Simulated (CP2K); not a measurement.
# C2H7FSi2 (SMILES F[Si]1([SiH3])CC1): a chain of runs, part 2 of 3

CP2K 2026.2. The steps go on from the part before.

### Step 3. Vibrational wavenumbers at GFN1-xTB (run 2)

Contents of molecule.xyz:

```xyz
12

F      6.100972     7.333507     8.984438
Si     7.572303     7.653666     8.455168
Si     9.197910     7.191840    10.039685
C      7.583898     9.000750     7.141781
C      7.711181     7.505219     6.584577
H      9.055145     7.962699    11.272977
H     10.541212     7.483986     9.543735
H      9.226604     5.791880    10.458464
H      6.667810     9.499283     6.822837
H      8.435794     9.626724     6.880358
H      8.632052     7.335271     6.028636
H      6.864476     7.205364     5.966054
```

Contents of mol.inp:

```
&FORCE_EVAL
    METHOD Quickstep
    &DFT
        CHARGE 0
        MULTIPLICITY 1
        # Quickstep
        &QS
            METHOD XTB
            EPS_DEFAULT 1.0E-10
            &XTB
                GFN_TYPE 1
                CHECK_ATOMIC_CHARGES F
            &END
        &END
        # no periodic images
        &POISSON
            PERIODIC NONE
            POISSON_SOLVER ANALYTIC
        &END
        &SCF
            SCF_GUESS ATOMIC
            EPS_SCF 1.0E-08
            MAX_SCF 80
            &DIAGONALIZATION
                ALGORITHM STANDARD
            &END
            &MIXING
                METHOD DIRECT_P_MIXING
                ALPHA 0.4
            &END
        &END
        &PRINT
            &MOMENTS
                PERIODIC F
                REFERENCE COM
                MAX_MOMENT 1
            &END
            &MULLIKEN OFF
            &END
            &HIRSHFELD OFF
            &END
        &END
    &END
    # atoms, cell and kinds
    &SUBSYS
        # vacuum box
        &CELL
            ABC [angstrom] 16.4 15.8 17.3
            PERIODIC NONE
        &END
        &TOPOLOGY
            COORD_FILE_NAME molecule.xyz
            COORD_FILE_FORMAT XYZ
            &CENTER_COORDINATES
            &END
        &END
    &END
&END
# normal modes by finite differences
&VIBRATIONAL_ANALYSIS
    DX 0.005
    INTENSITIES T
    NPROC_REP 1
    # extra output
    &PRINT
        &PROGRAM_RUN_INFO ON
        &END
    &END
&END
&GLOBAL
    PROJECT mol
    RUN_TYPE VIBRATIONAL_ANALYSIS
    PRINT_LEVEL LOW
&END
```

Started as:

```sh
$ OMP_NUM_THREADS=1 cp2k.psmp -i mol.inp > mol.out 2>&1
```

Standard output, shortened:

```text
CP2K| version string:                                       CP2K version 2026.2
[...]
 GLOBAL| Method name                                                        CP2K
[...]
 GLOBAL| Run type                                           VIBRATIONAL_ANALYSIS
[...]
                             - Atoms:                                         12
[...]
                             - Spherical basis functions:                     44
[...]
  Dipole moment [Debye]
    X=   -0.00381091 Y=   -0.00109242 Z=   -0.00560241     Total=     0.00686319
 VIB|
[...]
 VIB|Frequency (cm^-1)  5.4426614752E+01    9.0190390590E+01    1.0993006815E+02
 VIB|IR int (KM/Mole)   3.2566737477E-03    1.0511750731E+00    2.3553578717E+00
[...]
 VIB|Frequency (cm^-1)  2.1632620017E+03    2.1637533931E+03    3.0175530160E+03
 VIB|IR int (KM/Mole)   7.0844581783E+01    1.8163636207E+01    4.1587339647E+00
[...]
 VIB|Frequency (cm^-1)  3.0212870698E+03    3.0473059269E+03    3.0579081058E+03
 VIB|IR int (KM/Mole)   5.4553503694E+00    1.7401077363E+00    1.2770638164E+01
[...]
```

It took 4.5 s on 1 thread of Arm Neoverse N1, shared host; peak memory 0.16 GiB.

(Part 2 of 3 ends here.)
